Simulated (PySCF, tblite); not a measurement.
# C3H7GeNO2: infrared bands, NMR shifts, spin-spin couplings, electronic excitations and K edges in gas and solvents

Aim: compute the infrared bands, NMR shifts, spin-spin couplings, electronic excitations and K edges of C3H7GeNO2 (`C[C](=O)[GeH2][NH]C=O`), and see what a dielectric continuum does where one was used.

Programs: tblite 0.8.0 and PySCF 2.14.0, with density-fitted response routines of our own. Each step states its level of theory. These are calculated values for one molecule, in the gas phase or a continuum, unless marked as measured. Atoms are numbered from 0 throughout.

### Step 1. The molecule as given

14 atoms, charge 0, multiplicity 1; geometry from: force field or distance geometry start.

Bonds of the start (Å): C0–C1 1.49, C1–O2 1.22, C1–Ge3 1.91, Ge3–N4 1.86, N4–C5 1.41, C5–O6 1.27, C0–H7 1.12, C0–H8 1.11, C0–H9 1.09, Ge3–H10 1.54, Ge3–H11 1.58, N4–H12 1.04, C5–H13 1.09.

### Step 2. Relaxing the molecule with GFN2-xTB

Job settings and geometry (Å):

```
{"job": {"kind": "relax", "xc": "GFN2-xTB", "basis": "xTB"}, "charge": 0, "multiplicity": 1}
C     -2.078400     0.185200     0.871300
C     -1.269900     0.490500    -0.344200
O     -1.439400     1.503000    -1.001200
Ge     0.113500    -0.705200    -0.899900
N      1.717500     0.229600    -0.761100
C      2.437300     0.188100     0.448900
O      2.015300    -0.476000     1.449900
H     -3.137900     0.520000     0.699800
H     -2.110400    -0.915700     0.996500
H     -1.702100     0.631400     1.794000
H     -0.195400    -1.147100    -2.340000
H      0.155500    -2.001000    -0.004200
H      2.109700     0.794500    -1.545600
H      3.384000     0.702300     0.613400
```

The run is started by

```sh
$ OMP_NUM_THREADS=1 python probes_run.py task.json out
```

The driver reads the jobs from task.json and runs them one after another.

The log of the run:

```text
step      E/eV     max force
  0    -623.97839    4.160
  1    -624.25405    3.956
  2    -624.40220    0.852
  3    -624.45116    0.622
  4    -624.50655    0.591
  5    -624.53700    0.601
  6    -624.56738    0.480
  7    -624.58330    0.537
  8    -624.59929    0.401
  9    -624.61191    0.287
 10    -624.61843    0.216
 11    -624.62310    0.226
 12    -624.62903    0.260
 13    -624.63629    0.295
 14    -624.64271    0.217
 15    -624.64705    0.139
 16    -624.65025    0.170
 17    -624.65314    0.154
 18    -624.65636    0.159
 19    -624.66010    0.204
 20    -624.66427    0.216
 21    -624.66893    0.186
 22    -624.67417    0.220
 23    -624.67941    0.175
 24    -624.68412    0.183
 25    -624.68836    0.168
 26    -624.69248    0.229
 27    -624.69709    0.241
 28    -624.70273    0.208
 29    -624.70891    0.205
 30    -624.71464    0.257
 31    -624.71899    0.304
 32    -624.72413    0.269
 33    -624.72946    0.204
 34    -624.73401    0.200
 35    -624.73737    0.139
 36    -624.73958    0.134
 37    -624.74153    0.126
 38    -624.74410    0.210
 39    -624.74781    0.257
 40    -624.75250    0.317
 41    -624.75658    0.169
 42    -624.76009    0.228
 43    -624.76322    0.190
 44    -624.76794    0.183
 45    -624.77129    0.234
 46    -624.77380    0.204
 47    -624.77609    0.162
 48    -624.77924    0.178
 49    -624.78293    0.133
 50    -624.78641    0.135
 51    -624.78961    0.152
 52    -624.79251    0.153
 53    -624.79462    0.139
 54    -624.79616    0.096
 55    -624.79717    0.079
 56    -624.79792    0.061
 57    -624.79858    0.072
 58    -624.79918    0.070
 59    -624.79964    0.066
 60    -624.80006    0.059
 61    -624.80040    0.044
 62    -624.80066    0.039
 63    -624.80087    0.033
 64    -624.80107    0.038
 65    -624.80128    0.041
 66    -624.80154    0.042
 67    -624.80183    0.054
 68    -624.80216    0.058
 69    -624.80252    0.052
 70    -624.80288    0.050
 71    -624.80326    0.053
 72    -624.80363    0.050
 73    -624.80401    0.052
 74    -624.80441    0.061
 75    -624.80492    0.058
 76    -624.80557    0.081
 77    -624.80625    0.080
 78    -624.80678    0.048
 79    -624.80712    0.041
 80    -624.80735    0.048
 81    -624.80748    0.045
 82    -624.80769    0.035
 83    -624.80780    0.030
 84    -624.80787    0.026
 85    -624.80798    0.038
 86    -624.80813    0.040
 87    -624.80826    0.027
 88    -624.80833    0.016
 89    -624.80836    0.014
 90    -624.80837    0.014
 91    -624.80839    0.009
```

Along the way: (not every step is listed)

```
step  energy from step 0 (eV)  largest force (eV/Å)
   0                   0.0000                4.1604
   1                  -0.2757                3.9563
   2                  -0.4238                0.8521
   3                  -0.4728                0.6224
   4                  -0.5282                0.5905
   5                  -0.5586                0.6010
   6                  -0.5890                0.4797
   7                  -0.6049                0.5366
   8                  -0.6209                0.4007
  15                  -0.6687                0.1386
  22                  -0.6958                0.2197
  29                  -0.7305                0.2049
  36                  -0.7612                0.1342
  43                  -0.7848                0.1902
  50                  -0.8080                0.1349
  57                  -0.8202                0.0723
  64                  -0.8227                0.0382
  71                  -0.8249                0.0531
  78                  -0.8284                0.0484
  85                  -0.8296                0.0382
  86                  -0.8297                0.0405
  87                  -0.8299                0.0269
  88                  -0.8299                0.0157
  89                  -0.8300                0.0137
  90                  -0.8300                0.0139
  91                  -0.8300                0.0086
```

Distances of close pairs at the start and the end, largest changes first:

| bond | before (Å) | after (Å) | change (Å) |
| --- | --- | --- | --- |
| C1–Ge3 | 1.911 | 2.039 | +0.128 |
| N4–C5 | 1.409 | 1.331 | -0.078 |
| Ge3–H11 | 1.576 | 1.511 | -0.065 |
| C5–O6 | 1.273 | 1.216 | -0.057 |
| C0–H7 | 1.124 | 1.088 | -0.037 |
| N4–H12 | 1.043 | 1.008 | -0.036 |
| Ge3–H10 | 1.538 | 1.516 | -0.022 |
| C1–O2 | 1.219 | 1.199 | -0.020 |

The end geometry stands in the next job.

### Step 3. Infrared spectrum with GFN2-xTB

Job settings and geometry (Å):

```
{"job": {"kind": "ir", "xc": "GFN2-xTB", "basis": "xTB"}, "charge": 0, "multiplicity": 1}
C     -1.965164     0.156877     0.956872
C     -1.277089     0.485295    -0.317040
O     -1.447332     1.473447    -0.973551
Ge     0.140407    -0.832537    -0.958244
N      1.790041     0.049621    -0.807083
C      2.027929     0.372802     0.461693
O      1.233778     0.060058     1.327675
H     -2.706374     0.908266     1.219889
H     -2.425236    -0.826682     0.869740
H     -1.197087     0.092391     1.727175
H      0.122837    -1.062640    -2.456187
H      0.321116    -2.140591    -0.223315
H      2.424408     0.343199    -1.532893
H      2.957088     0.920022     0.683104
```

The log of the run:

```text
mode    cm-1     km/mol
  1      36.4      5.73
  2      89.6      6.27
  3     104.4      5.94
  4     157.3      1.54
  5     167.6     33.22
  6     221.1      0.90
  7     289.5     26.92
  8     306.3     13.01
  9     424.6     51.86
 10     441.7     35.01
 11     483.8     30.24
 12     536.3    144.96
 13     560.1     24.46
 14     613.5     13.83
 15     664.7    176.86
 16     758.2    171.93
 17     778.7    147.11
 18     935.1      3.48
 19     957.5      4.15
 20     979.2      2.92
 21    1108.4     95.37
 22    1121.4      3.41
 23    1302.9     59.25
 24    1347.5     66.39
 25    1368.7    138.77
 26    1423.4     22.30
 27    1426.4     16.19
 28    1692.8    371.19
 29    1763.3    392.13
 30    1868.0    217.63
 31    1948.8    579.98
 32    2827.9    156.98
 33    3003.4      3.79
 34    3012.4      1.86
 35    3037.5     20.30
 36    3444.6      3.60
```

Which atoms move in the most intense modes:

```
cm⁻¹  km/mol                                 atoms
 665   176.9                    H10 47 %, H11 33 %
 758   171.9  H11 31 %, H10 24 %, N4 16 %, C5 10 %
 779   147.1  H10 35 %, H11 20 %, N4 16 %, C5 12 %
1693   371.2                      C5 63 %, O6 34 %
1763   392.1                      C1 57 %, O2 37 %
1868   217.6                    H10 48 %, H11 47 %
1949   580.0                    H11 50 %, H10 48 %
2828   157.0                              H13 94 %
```

### Step 4. Optimising the geometry at PBE0-D3(BJ)/def2-SVP

Job settings and geometry (Å):

```
{"job": {"xc": "PBE0", "basis": "def2-SVP", "d3": "d3bj", "grid": 1, "shake": 0.01, "kind": "geom"}, "charge": 0, "multiplicity": 1}
C     -1.944750     0.131320     0.961050
C     -1.282770     0.480770    -0.319200
O     -1.467530     1.471130    -0.982200
Ge     0.173640    -0.830280    -0.961770
N      1.787230     0.042940    -0.817630
C      2.024020     0.377620     0.459310
O      1.243360     0.058060     1.327920
H     -2.690920     0.913720     1.214840
H     -2.427060    -0.821280     0.889090
H     -1.199780     0.089960     1.737200
H      0.113970    -1.065560    -2.447360
H      0.326920    -2.139680    -0.216610
H      2.396130     0.353410    -1.542490
H      2.940400     0.922790     0.690110
```

The log of the run:

```text
step   0  E = -2399.62512171  max force = 0.032742
step   1  E = -2399.63063707  max force = 0.007698
step   2  E = -2399.63075326  max force = 0.008859
step   3  E = -2399.63102344  max force = 0.010535
step   4  E = -2399.63104196  max force = 0.007369
step   5  E = -2399.63152668  max force = 0.001846
step   6  E = -2399.63155192  max force = 0.001128
step   7  E = -2399.63158305  max force = 0.001250
step   8  E = -2399.63160859  max force = 0.000672
step   9  E = -2399.63164292  max force = 0.000755
step  10  E = -2399.63164542  max force = 0.001303
step  11  E = -2399.63165488  max force = 0.000273
optimisation converged
```

Wall time 89 s (1 thread of Intel Xeon 6975P-C, shared host); peak memory 0.61 GiB.

Relaxation path:

```csv
step,energy from step 0 (eV),largest force component (eV/Å)
0,0.0000,1.6837
1,-0.1501,0.3958
2,-0.1532,0.4555
3,-0.1606,0.5417
4,-0.1611,0.3789
5,-0.1743,0.0949
6,-0.1750,0.0580
7,-0.1758,0.0643
8,-0.1765,0.0346
9,-0.1775,0.0388
10,-0.1775,0.0670
11,-0.1778,0.0140
```

Close pairs (by a distance rule), those that changed most:

```csv
bond,before (Å),after (Å),change (Å)
C1–Ge3,2.062,2.010,-0.052
Ge3–N4,1.840,1.874,+0.034
Ge3–H10,1.505,1.537,+0.032
C0–H8,1.070,1.102,+0.032
C0–H9,1.077,1.102,+0.026
Ge3–H11,1.514,1.540,+0.026
C5–H13,1.091,1.116,+0.025
N4–H12,0.996,1.014,+0.017
```

The final coordinates are the input of the step that follows.

| at the end point | value |
| --- | --- |
| point group (found at 0.08 Å tolerance) | C1 |
| rotational constants (GHz, main isotopes) | 2.231, 1.587, 1.207 |
| dipole moment (D) | 2.48 |

### Step 5. NMR shieldings: PBE0/pcSseg-1

Job settings and geometry (Å):

```
{"job": {"kind": "nmr", "xc": "PBE0", "basis": "pcSseg-1"}, "charge": 0, "multiplicity": 1}
C     -1.932373     0.062980     1.041569
C     -1.266461     0.428288    -0.248742
O     -1.462497     1.456829    -0.844512
Ge     0.109535    -0.807217    -1.036096
N      1.756029     0.060958    -0.819325
C      2.074527     0.453324     0.432607
O      1.363785     0.236993     1.395159
H     -2.677982     0.822115     1.315904
H     -2.401469    -0.931014     0.966037
H     -1.145693    -0.003490     1.810685
H     -0.065257    -0.888986    -2.561290
H      0.204544    -2.205880    -0.398922
H      2.382981     0.299776    -1.579096
H      3.046678     0.993120     0.522092
```

Level: GIAO PBE0/pcSseg-1 NMR shielding, non-relativistic, gas phase.

The log of the run:

```text
coarse grid: 55744 points
cycle   1  E = -2399.6019932318  dE =  3.244e-01  |g| = 1.362e+00  |ddm| = 3.483e+00
cycle   2  E = -2398.5587787080  dE =  1.043e+00  |g| = 2.617e+00  |ddm| = 2.948e+00
cycle   3  E = -2399.8359026905  dE = -1.277e+00  |g| = 4.432e-01  |ddm| = 2.470e+00
cycle   4  E = -2399.8675260077  dE = -3.162e-02  |g| = 1.452e-01  |ddm| = 3.384e-01
cycle   5  E = -2399.8705674080  dE = -3.041e-03  |g| = 4.369e-02  |ddm| = 1.062e-01
cycle   6  E = -2399.8709097458  dE = -3.423e-04  |g| = 1.765e-02  |ddm| = 3.797e-02
cycle   7  E = -2399.8709634440  dE = -5.370e-05  |g| = 6.952e-03  |ddm| = 1.507e-02
cycle   8  E = -2399.8709717950  dE = -8.351e-06  |g| = 1.495e-03  |ddm| = 4.849e-03
final grid: 117680 points
cycle   9  E = -2399.8710199920  dE =  6.941e-07  |g| = 2.608e-03  |ddm| = 3.296e-03
cycle  10  E = -2399.8710165509  dE =  3.441e-06  |g| = 5.110e-03  |ddm| = 4.709e-03
cycle  11  E = -2399.8710211496  dE = -4.599e-06  |g| = 4.909e-04  |ddm| = 3.201e-03
cycle  12  E = -2399.8710211924  dE = -4.272e-08  |g| = 4.487e-05  |ddm| = 3.711e-04
cycle  13  E = -2399.8710211928  dE = -4.256e-10  |g| = 2.143e-05  |ddm| = 4.862e-05
converged SCF energy = -2399.8710211928

GIAO shielding tensors (ppm)
atom      isotropic    diamagn.    paramagn.     s11        s22        s33       span
  0 C      143.229     251.456    -108.227    110.560    130.244    188.884     78.324
  1 C      -47.414     254.248    -301.662   -117.614   -109.792     85.162    202.776
  2 O     -462.714     402.369    -865.083  -1218.006   -477.289    307.153   1525.159
  3 Ge    1525.012    2756.826   -1231.814   1432.769   1521.416   1620.852    188.083
  4 N      137.910     333.098    -195.188     28.745    151.554    233.432    204.687
  5 C       16.087     245.297    -229.210    -73.208     26.401     95.068    168.276
  6 O      -99.028     403.958    -502.986   -362.277   -211.549    276.742    639.019
  7 H       29.080      28.158       0.923     26.364     26.724     34.152      7.788
  8 H       28.698      29.094      -0.396     25.869     28.910     31.314      5.445
  9 H       27.516      29.899      -2.383     23.694     28.538     30.316      6.621
 10 H       27.104      28.936      -1.832     21.475     22.284     37.553     16.078
 11 H       25.862      28.943      -3.081     20.352     21.048     36.186     15.835
 12 H       26.925      32.875      -5.950     22.013     25.809     32.954     10.941
 13 H       23.078      26.023      -2.946     19.382     22.316     27.535      8.153
```

It took 23 s on 1 thread of Intel Xeon 6975P-C, shared host; peak memory 0.88 GiB.

The references, computed at this level on geometries of the same kind, shield at (ppm): ¹H TMS 31.27, ¹³C TMS 184.4, ¹⁵N NH3 265.7, ¹⁷O H2O 334.6, ⁷³Ge GeMe4 1330. Their shielding less the atom's gives the shift. The references are single molecules in the gas phase, so shifts against H2O, NH3, PH3, H3PO4 or CFCl3 are not on the usual liquid scales and can be off by tens of ppm. Atoms listed in one row are averaged.

```
     atoms                                  environment  σ (ppm)  δ (ppm)
        C1                              carbonyl carbon    -47.4    231.8
        C5                        amide carbonyl carbon     16.1    168.3
        C0                methyl carbon α to a carbonyl    143.2     41.2
       H13         hydrogen on an amide carbonyl carbon    23.08     8.19
  H10, H11       hydrogen on a germanium bonded to C, N    26.48     4.78
       H12           hydrogen on an amide-type nitrogen    26.93     4.34
H7, H8, H9  hydrogen on a methyl carbon α to a carbonyl    28.43     2.84
        O2                              carbonyl oxygen   -462.7    797.3
        O6                   amide-type carbonyl oxygen    -99.0    433.6
       Ge3                germanium bonded to C, N, 2 H     1525     -195
        N4                          amide-type nitrogen    137.9    127.8
```

The run also stored atomic charges by several schemes (e):

| atoms | Mulliken | IAO | Hirshfeld | ESP fit |
| --- | --- | --- | --- | --- |
| C0 | -0.25 | -0.47 | -0.12 | -0.50 |
| C1 | -0.05 | 0.20 | 0.10 | 0.59 |
| O2 | -0.34 | -0.37 | -0.22 | -0.47 |
| Ge3 | 0.61 | 0.66 | 0.37 | 0.19 |
| N4 | -0.69 | -0.56 | -0.20 | -0.50 |
| C5 | 0.43 | 0.32 | 0.13 | 0.46 |
| O6 | -0.46 | -0.50 | -0.27 | -0.50 |

Mayer bond orders: C0–C1 0.99, C1–O2 1.92, C1–Ge3 0.81, Ge3–N4 0.72, N4–C5 1.19, C5–O6 1.82.

Orbitals, density, ELF and potential are computed afterwards from the orbital file.

Frontier orbitals at PBE0/pcSseg-1, with the share of their density that lies nearest to each atom:

```
orbital  energy (eV)                     lies on
   HOMO        -6.84  O2 47 %; C1 14 %; Ge3 11 %
   LUMO        -1.11   C1 41 %; O2 27 %; Ge3 9 %
```

ELF in a plane through or near 5 of the atoms.

Ten even steps from ' ' (0.00) to '@' (1.00):
```
                                                        
                                                        
                      ..::..                            
                  --@@@@@@@@##..                        
                --%%@@@@@@@@@@--                        
                ..==@@@@@@@@##::                        
                  ..++**==::----..                      
          ..::::..::::..##++::==++--                    
          ++%%######%%..==--::%%##==--::==--..          
          --**##====##**::--**##**####****++..          
            ..++####**::  ....--==##::====**--..        
            ::====--------::    --##++--**%%##::        
        ==@@@@@@++..**######==  ++@@@@##==++++..        
        **@@@@@@##--**%%%%##==  ..%%%%++..              
        ::@@@@%%..  ==####++--    ::::..                
            ::      ::====::                            
                                                        
                                                        
                                                        
                                                        
```
The map spans 11.1 Å across and 10.4 Å up, centred on the molecule. Atoms in the plane (x, y in Å): C0 (2.2, -0.4), Ge3 (-0.4, 1.2), N4 (-1.9, 0.2), C5 (-1.8, -1.1), H10 (-0.7, 2.6).

On the surface of density 0.002 e/bohr³ the electrostatic potential runs from -1.62 V near O6 to 2.00 V near H12.

(Continued in part 2 of 3.)
